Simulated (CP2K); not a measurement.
**C2H4Sn (SMILES C#[C][SnH3]): a chain of runs**

Aim: a structure relaxation (singlet C2H4Sn, PM3), then energy and forces (doublet C2H4Sn+, PM3), then energy and gradient (doublet C2H4Sn+, PM3), then a structure relaxation (doublet C2H4Sn+, PM3), then a structure relaxation (doublet C2H4Sn+, PM3), then energy and gradient (singlet C2H4Sn, PM3) of C2H4Sn. 

Program for the calculation: CP2K 2026.2.

4 further runs of the same task are left out: 2 that didn't finish, 2 set aside as unsound or not needed.

### 1 The system as given

The species is C2H4Sn (7 atoms), meant as a singlet with charge 0. SMILES: `C#[C][SnH3]`. The shape comes from GFN2-xTB, which is rough for such elements, and wasn't checked as a minimum. The run starts from this shape.

Bond lengths: C1–C2 1.201 Å, C2–Sn3 2.059 Å, C1–H4 1.053 Å, Sn3–H5 1.650 Å, Sn3–H6 1.650 Å, Sn3–H7 1.651 Å. Angles: C1–C2–Sn3 179.6°, C2–C1–H4 179.9°, C2–Sn3–H5 108.5°, C2–Sn3–H6 108.5°, C2–Sn3–H7 108.5°, H5–Sn3–H6 110.4°, H5–Sn3–H7 110.3°, H6–Sn3–H7 110.5°.

### 2 A geometry optimisation at PM3 (run 1)

Input file gas.inp:

```
&GLOBAL
   PROJECT_NAME gas
   RUN_TYPE GEO_OPT
   PRINT_LEVEL LOW
&END

&MOTION
   &GEO_OPT
      OPTIMIZER BFGS
      MAX_ITER 100
      MAX_FORCE 4.5E-04
      RMS_FORCE 3.0E-04
   &END
   &PRINT
      &TRAJECTORY
         &EACH
            GEO_OPT 1
         &END
      &END
      &FORCES ON
         &EACH
            GEO_OPT 1
         &END
      &END
      &RESTART OFF
      &END
      &RESTART_HISTORY OFF
      &END
   &END
&END

&FORCE_EVAL
   METHOD QUICKSTEP
   &DFT
      CHARGE 0
      MULTIPLICITY 1
      &QS
         METHOD PM3
         EPS_DEFAULT 1.0E-10
         &SE
            &COULOMB
               CUTOFF [angstrom] 50
               RC_RANGE [angstrom] 0
            &END
            &EXCHANGE
               CUTOFF [angstrom] 50
               RC_RANGE [angstrom] 0
            &END
         &END
      &END
      &POISSON
         PERIODIC NONE
         POISSON_SOLVER ANALYTIC
      &END
      &SCF
         SCF_GUESS ATOMIC
         EPS_SCF 1.0E-07
         MAX_SCF 100
         ADDED_MOS 8
         &DIAGONALIZATION
            ALGORITHM STANDARD
         &END
         &MIXING
            METHOD DIRECT_P_MIXING
            ALPHA 0.4
         &END
      &END
      &PRINT
         &MOMENTS
            PERIODIC F
            REFERENCE COM
            MAX_MOMENT 1
         &END
         &MULLIKEN OFF
         &END
         &HIRSHFELD OFF
         &END
      &END
   &END
   &SUBSYS
      &CELL
         ABC [angstrom] 11.5 12.9 10.7
         PERIODIC NONE
      &END
      &COORD
         C     -0.893740    -1.900360     0.193850
         C     -0.380190    -0.820340     0.082090
         Sn     0.488330     1.037590    -0.105200
         H     -1.342680    -2.847840     0.290840
         H      0.180400     1.609060    -1.622060
         H     -0.167460     2.039530     1.030390
         H      2.115360     0.882360     0.130080
      &END
      &TOPOLOGY
         &CENTER_COORDINATES
         &END
      &END
   &END
&END
```

Started as:

```
OMP_NUM_THREADS=1 cp2k.psmp -i gas.inp > gas.out 2>&1
```

Log:

```text
CP2K| version string:                                       CP2K version 2026.2
[...]
 GLOBAL| Method name                                                        CP2K
[...]
 GLOBAL| Run type                                                        GEO_OPT
[...]
                             - Atoms:                                          7
[...]
                             - Spherical basis functions:                     16
[...]
 Number of electrons:                                                         16
[...]
     1 P_Mix/Diag. 0.40E+00    0.0     0.96684208        -9.9338636500 -9.93E+00
[...]
  *** SCF run converged in    20 steps ***
[...]
 ENERGY| Total FORCE_EVAL ( QS ) energy [hartree]            -13.852186702029195
[...]
 OPT| Step number                                                              0
[...]
 OPT| Total energy [hartree]                                      -13.8521867020
[...]
 OPT| Step number                                                              5
[...]
 OPT| Total energy [hartree]                                      -13.8545126299
[...]
 OPT| Step number                                                              6
[...]
 OPT| Total energy [hartree]                                      -13.8545129769
[...]
 ***                    GEOMETRY OPTIMIZATION COMPLETED                      ***
[...]
     1 P_Mix/Diag. 0.40E+00    0.0     0.00000005       -13.8545129769 -1.39E+01
  *** SCF run converged in     1 steps ***
  Core-core repulsion energy [eV]:                            588.50857349826117
  Core Hamiltonian energy [eV]:                              -550.58956699186240
  Two-electron integral energy [eV]:                         -829.83895453048387
  Electronic energy [eV]:                                    -965.50904425710416
  Total energy [eV]:                                         -377.00047075884305
  Atomic reference energy [eV]:                               380.63019297099089
  Heat of formation [kcal/mol]:                                83.70338932154554
[...]
 SE_DIPOLE| Moment [Debye]         -0.10882596      -0.23467470       0.02375735
 SE_DIPOLE| Derivative [a.u.]       0.00000000       0.00000000       0.00000000
 ENERGY| Total FORCE_EVAL ( QS ) energy [hartree]            -13.854512976855045
[...]
```

Run time: 1.9 s. Hardware: 1 thread of Intel Xeon Platinum 8259CL at 2.50GHz (Skylake/Cascade Lake), shared host; peak memory 0.19 GiB.

The path in brief:

```csv
step,energy from the first frame kept (eV),largest force (eV/Å)
1,0.0000,0.3202
2,-0.0078,0.0536
3,-0.0087,0.0353
4,-0.0095,0.0488
5,-0.0095,0.0208
6,-0.0096,0.0031
7,-0.0096,0.0031
```

After the run. Bond lengths: C1–C2 1.194 Å, C2–Sn3 2.023 Å, C1–H4 1.065 Å, Sn3–H5 1.691 Å, Sn3–H6 1.691 Å, Sn3–H7 1.691 Å. Angles: C1–C2–Sn3 179.9°, C2–C1–H4 180.0°, C2–Sn3–H5 108.2°, C2–Sn3–H6 108.1°, C2–Sn3–H7 108.2°, H5–Sn3–H6 110.7°, H5–Sn3–H7 110.7°, H6–Sn3–H7 110.7°.

### 3 The doublet cation: energy and gradient at PM3 (run 2)

Input file calc.inp:

```
&FORCE_EVAL
  METHOD QS
  &DFT
    CHARGE 1
    MULTIPLICITY 2
    SPIN_POLARIZED T
    &QS
      METHOD PM3
      EPS_DEFAULT 1.0E-10
      &SE
        &COULOMB
          CUTOFF [angstrom] 50
          RC_RANGE [angstrom] 0
        &END COULOMB
        &EXCHANGE
          CUTOFF [angstrom] 50
          RC_RANGE [angstrom] 0
        &END EXCHANGE
      &END SE
    &END QS
    &POISSON
      PERIODIC NONE
      POISSON_SOLVER ANALYTIC
    &END POISSON
    &SCF
      SCF_GUESS ATOMIC
      EPS_SCF 1.0E-07
      MAX_SCF 150
      &DIAGONALIZATION
        ALGORITHM STANDARD
      &END DIAGONALIZATION
      &MIXING
        METHOD DIRECT_P_MIXING
        ALPHA 0.4
      &END MIXING
    &END SCF
    &PRINT
      &MOMENTS
        PERIODIC F
        REFERENCE COM
        MAX_MOMENT 1
      &END MOMENTS
      &MO ON
        ENERGIES T
        OCCUPATION_NUMBERS T
        NDIGITS 6
        &EACH
          QS_SCF 0
        &END EACH
        ADD_LAST NUMERIC
      &END MO
      &HIRSHFELD OFF
      &END HIRSHFELD
    &END PRINT
  &END DFT
  &SUBSYS
    &CELL
      ABC 11.5 12.9 10.7
      PERIODIC NONE
    &END CELL
    &COORD
      C      4.481389     4.977135     5.837004
      C      4.988603     6.052639     5.727085
      Sn     5.844865     7.876254     5.541552
      H      4.028700     4.018055     5.935039
      H      5.523879     8.453186     3.984890
      H      5.168848     8.895272     6.709271
      H      7.509355     7.706544     5.785994
    &END COORD
    &TOPOLOGY
      &CENTER_COORDINATES
      &END CENTER_COORDINATES
    &END TOPOLOGY
  &END SUBSYS
  &PRINT
    &FORCES ON
    &END FORCES
  &END PRINT
&END FORCE_EVAL
&GLOBAL
  PROJECT calc
  RUN_TYPE ENERGY_FORCE
  PRINT_LEVEL MEDIUM
&END GLOBAL
```

Started as:

```
OMP_NUM_THREADS=1 cp2k.psmp -i calc.inp > calc.out 2>&1
```

Log:

```text
CP2K| version string:                                       CP2K version 2026.2
 CP2K| Input file name                                                  calc.inp

[... 11 lines left out ...]
 GLOBAL| CPU model name           Intel(R) Xeon(R) Platinum 8259CL CPU @ 2.50GHz
[... 148 lines left out ...]
  Step     Update method      Time    Convergence         Total energy    Change
[... 25 lines left out ...]
  Core-core repulsion energy [eV]:                            588.50856039101143
  Core Hamiltonian energy [eV]:                              -520.93466592179925
  Two-electron integral energy [eV]:                         -867.23232683978074
  Electronic energy [eV]:                                    -954.55082934168968

  Total energy [eV]:                                         -366.04226895067819

  Atomic reference energy [eV]:                               380.63019297099089
  Heat of formation [kcal/mol]:                               336.40554629187830

 *******************************************************************************
 *   ___                                                                       *
 *  /   \                                                                      *
 * [ABORT]                                                                     *
 *  \___/     SCF run NOT converged. To continue the calculation regardless,   *
 *    |             please set the keyword IGNORE_CONVERGENCE_FAILURE.         *
 *  O/|                                                                        *
 * /| |                                                                        *
 * / \                                                            qs_scf.F:702 *
 *******************************************************************************

 ===== Routine Calling Stack =====

            4 scf_env_do_scf
            3 qs_energies
            2 qs_forces
            1 CP2K
```

Wall time 2 s (1 thread of Intel Xeon Platinum 8259CL at 2.50GHz (Skylake/Cascade Lake), shared host); peak memory 0.18 GiB.

No converged result was reached.

### 4 The doublet cation: energy and gradient at PM3 (run 3)

Input file qs.inp:

```
&GLOBAL
  PROJECT_NAME qs
  RUN_TYPE ENERGY_FORCE
  PRINT_LEVEL MEDIUM
&END GLOBAL

&FORCE_EVAL
  METHOD Quickstep
  &DFT
    CHARGE 1
    MULTIPLICITY 2
    SPIN_POLARIZED T
    &QS
      METHOD PM3
      EPS_DEFAULT 1.0E-10
      &SE
        &COULOMB
          CUTOFF [angstrom] 50
          RC_RANGE [angstrom] 0
        &END COULOMB
        &EXCHANGE
          CUTOFF [angstrom] 50
          RC_RANGE [angstrom] 0
        &END EXCHANGE
      &END SE
    &END QS
    &POISSON
      PERIODIC NONE
      POISSON_SOLVER ANALYTIC
    &END POISSON
    &SCF
      SCF_GUESS ATOMIC
      EPS_SCF 1.0E-07
      MAX_SCF 40
      &OT ON
        MINIMIZER CG
        PRECONDITIONER FULL_SINGLE_INVERSE
      &END OT
      &OUTER_SCF
        EPS_SCF 1.0E-07
        MAX_SCF 10
      &END OUTER_SCF
    &END SCF
    &PRINT
      &MOMENTS
        PERIODIC F
        REFERENCE COM
        MAX_MOMENT 1
      &END MOMENTS
      &MO_CUBES
        NLUMO 3
        NHOMO -1
        WRITE_CUBE F
      &END MO_CUBES
      &HIRSHFELD OFF
      &END HIRSHFELD
    &END PRINT
  &END DFT
  &SUBSYS
    &CELL
      ABC [angstrom] 11.5 12.9 10.7
      PERIODIC NONE
    &END CELL
    &COORD
      C      4.481389     4.977135     5.837004
      C      4.988603     6.052639     5.727085
      Sn     5.844865     7.876254     5.541552
      H      4.028700     4.018055     5.935039
      H      5.523879     8.453186     3.984890
      H      5.168848     8.895272     6.709271
      H      7.509355     7.706544     5.785994
    &END COORD
    &TOPOLOGY
      &CENTER_COORDINATES
      &END CENTER_COORDINATES
    &END TOPOLOGY
  &END SUBSYS
  &PRINT
    &FORCES ON
    &END FORCES
  &END PRINT
&END FORCE_EVAL
```

Started as:

```
OMP_NUM_THREADS=1 cp2k.psmp -i qs.inp > qs.out 2>&1
```

Log:

```text
CP2K| version string:                                       CP2K version 2026.2
[...]
 GLOBAL| Method name                                                        CP2K
[...]
 GLOBAL| Run type                                                   ENERGY_FORCE
[...]
                             - Atoms:                                          7
[...]
                             - Spherical basis functions:                     16
[...]
 Number of electrons:                                                          8
[...]
     1 OT CG       0.80E-01    0.0     0.19218463       -10.1276197937 -1.01E+01
[...]
    25 OT CG       0.63E+00    0.0     0.00000010       -13.4518135550 -2.26E-12
  *** SCF run converged in    25 steps ***
  Core-core repulsion energy [eV]:                            588.50856039101143
  Core Hamiltonian energy [eV]:                              -520.93614649083679
  Two-electron integral energy [eV]:                         -867.22975222478362
  Electronic energy [eV]:                                    -954.55102260322872
  Total energy [eV]:                                         -366.04246221221723
  Atomic reference energy [eV]:                               380.63019297099089
  Heat of formation [kcal/mol]:                               336.40108957456044
[...]
 SE_DIPOLE| Moment [Debye]          2.56996837       5.91361221      -0.26250250
 SE_DIPOLE| Derivative [a.u.]       0.00000000       0.00000000       0.00000000
 *** WARNING in qs_scf_post_se.F:140 :: Printing of MO cube files not ***
 *** implemented for Semi-Empirical method.                           ***
 ENERGY| Total FORCE_EVAL ( QS ) energy [hartree]            -13.451813555011338
 FORCES| Atomic forces [hartree/bohr]
 FORCES|   Atom     x               y               z               |f|
 FORCES|      1 -5.18823241E-02 -1.09798804E-01  1.12935996E-02   1.21963512E-01
 FORCES|      2  5.45997124E-02  1.13901785E-01 -1.32195060E-02   1.27001970E-01
 FORCES|      3 -1.60550870E-03  9.08080454E-03  9.04898323E-03   1.29198594E-02
 FORCES|      4 -4.46410208E-03 -9.50942190E-03  1.02976297E-03   1.05554594E-02
 FORCES|      5 -7.60777275E-05 -5.62644072E-04 -7.54971531E-03   7.57103411E-03
 FORCES|      6 -2.24916497E-03 -1.35910295E-04  1.51483291E-03   2.71513047E-03
 FORCES|      7  5.67746522E-03 -2.97580917E-03 -2.11795734E-03   6.75091066E-03
 FORCES| Sum     3.10515502E-16  1.80411242E-16 -1.28369537E-16
 FORCES| Total atomic force                                       3.81374922E-16
[...]
```

Run time: 5.7 s. Hardware: 1 thread of Intel Xeon Platinum 8259CL at 2.50GHz (Skylake/Cascade Lake), shared host; peak memory 0.18 GiB.

### 5 The doublet cation: a geometry optimisation at PM3 (run 4)

Input file mol.inp:

```
&global
    project mol
    run_type GEO_OPT
    print_level LOW
&end global
&force_eval
    method QS
    &dft
        charge 1
        multiplicity 2
        lsd T
        &qs
            method PM3
            eps_default 1.0E-10
            &se
                &coulomb
                    cutoff [angstrom] 50
                    rc_range [angstrom] 0
                &end coulomb
                &exchange
                    cutoff [angstrom] 50
                    rc_range [angstrom] 0
                &end exchange
            &end se
        &end qs
        ! cluster boundary conditions
        &poisson
            periodic NONE
            poisson_solver ANALYTIC
        &end poisson
        &scf
            scf_guess ATOMIC
            eps_scf 1.0E-07
            max_scf 150
            &diagonalization
                algorithm STANDARD
            &end diagonalization
            &mixing
                method DIRECT_P_MIXING
                alpha 0.4
            &end mixing
        &end scf
        &print
            &moments
                periodic F
                reference COM
                max_moment 1
            &end moments
            &mulliken OFF
            &end mulliken
            &hirshfeld OFF
            &end hirshfeld
        &end print
    &end dft
    &subsys
        &cell
            abc 11.5 12.9 10.7
            periodic NONE
        &end cell
        &coord
            C      4.481389     4.977135     5.837004
            C      4.988603     6.052639     5.727085
            Sn     5.844865     7.876254     5.541552
            H      4.028700     4.018055     5.935039
            H      5.523879     8.453186     3.984890
            H      5.168848     8.895272     6.709271
            H      7.509355     7.706544     5.785994
        &end coord
        &topology
            &center_coordinates
            &end center_coordinates
        &end topology
    &end subsys
&end force_eval
&motion
    &geo_opt
        optimizer BFGS
        max_iter 100
        max_force 4.5E-04
        rms_force 3.0E-04
    &end geo_opt
    &print
        &trajectory
            &each
                geo_opt 1
            &end each
        &end trajectory
        &forces ON
            &each
                geo_opt 1
            &end each
        &end forces
        &restart OFF
        &end restart
        &restart_history OFF
        &end restart_history
    &end print
&end motion
```

Started as:

```
OMP_NUM_THREADS=1 cp2k.psmp -i mol.inp > mol.out 2>&1
```

Log:

```text
CP2K| version string:                                       CP2K version 2026.2
 CP2K| Input file name                                                   mol.inp

[... 11 lines left out ...]
 GLOBAL| CPU model name           Intel(R) Xeon(R) Platinum 8259CL CPU @ 2.50GHz
[... 74 lines left out ...]
  Step     Update method      Time    Convergence         Total energy    Change
[... 30 lines left out ...]
  Total energy [eV]:                                         -366.04226895067819

  Atomic reference energy [eV]:                               380.63019297099089
  Heat of formation [kcal/mol]:                               336.40554629187830

 *******************************************************************************
 *   ___                                                                       *
 *  /   \                                                                      *
 * [ABORT]                                                                     *
 *  \___/     SCF run NOT converged. To continue the calculation regardless,   *
 *    |             please set the keyword IGNORE_CONVERGENCE_FAILURE.         *
 *  O/|                                                                        *
 * /| |                                                                        *
 * / \                                                            qs_scf.F:702 *
 *******************************************************************************

 ===== Routine Calling Stack =====

            7 scf_env_do_scf
            6 qs_energies
            5 qs_forces
            4 cp_eval_at
            3 geoopt_bfgs
            2 cp_geo_opt
            1 CP2K
```

It took 2.1 s on 1 thread of Intel Xeon Platinum 8259CL at 2.50GHz (Skylake/Cascade Lake), shared host; peak memory 0.18 GiB.

The iterations ended before the threshold was met.

[end of part 1 of 2]
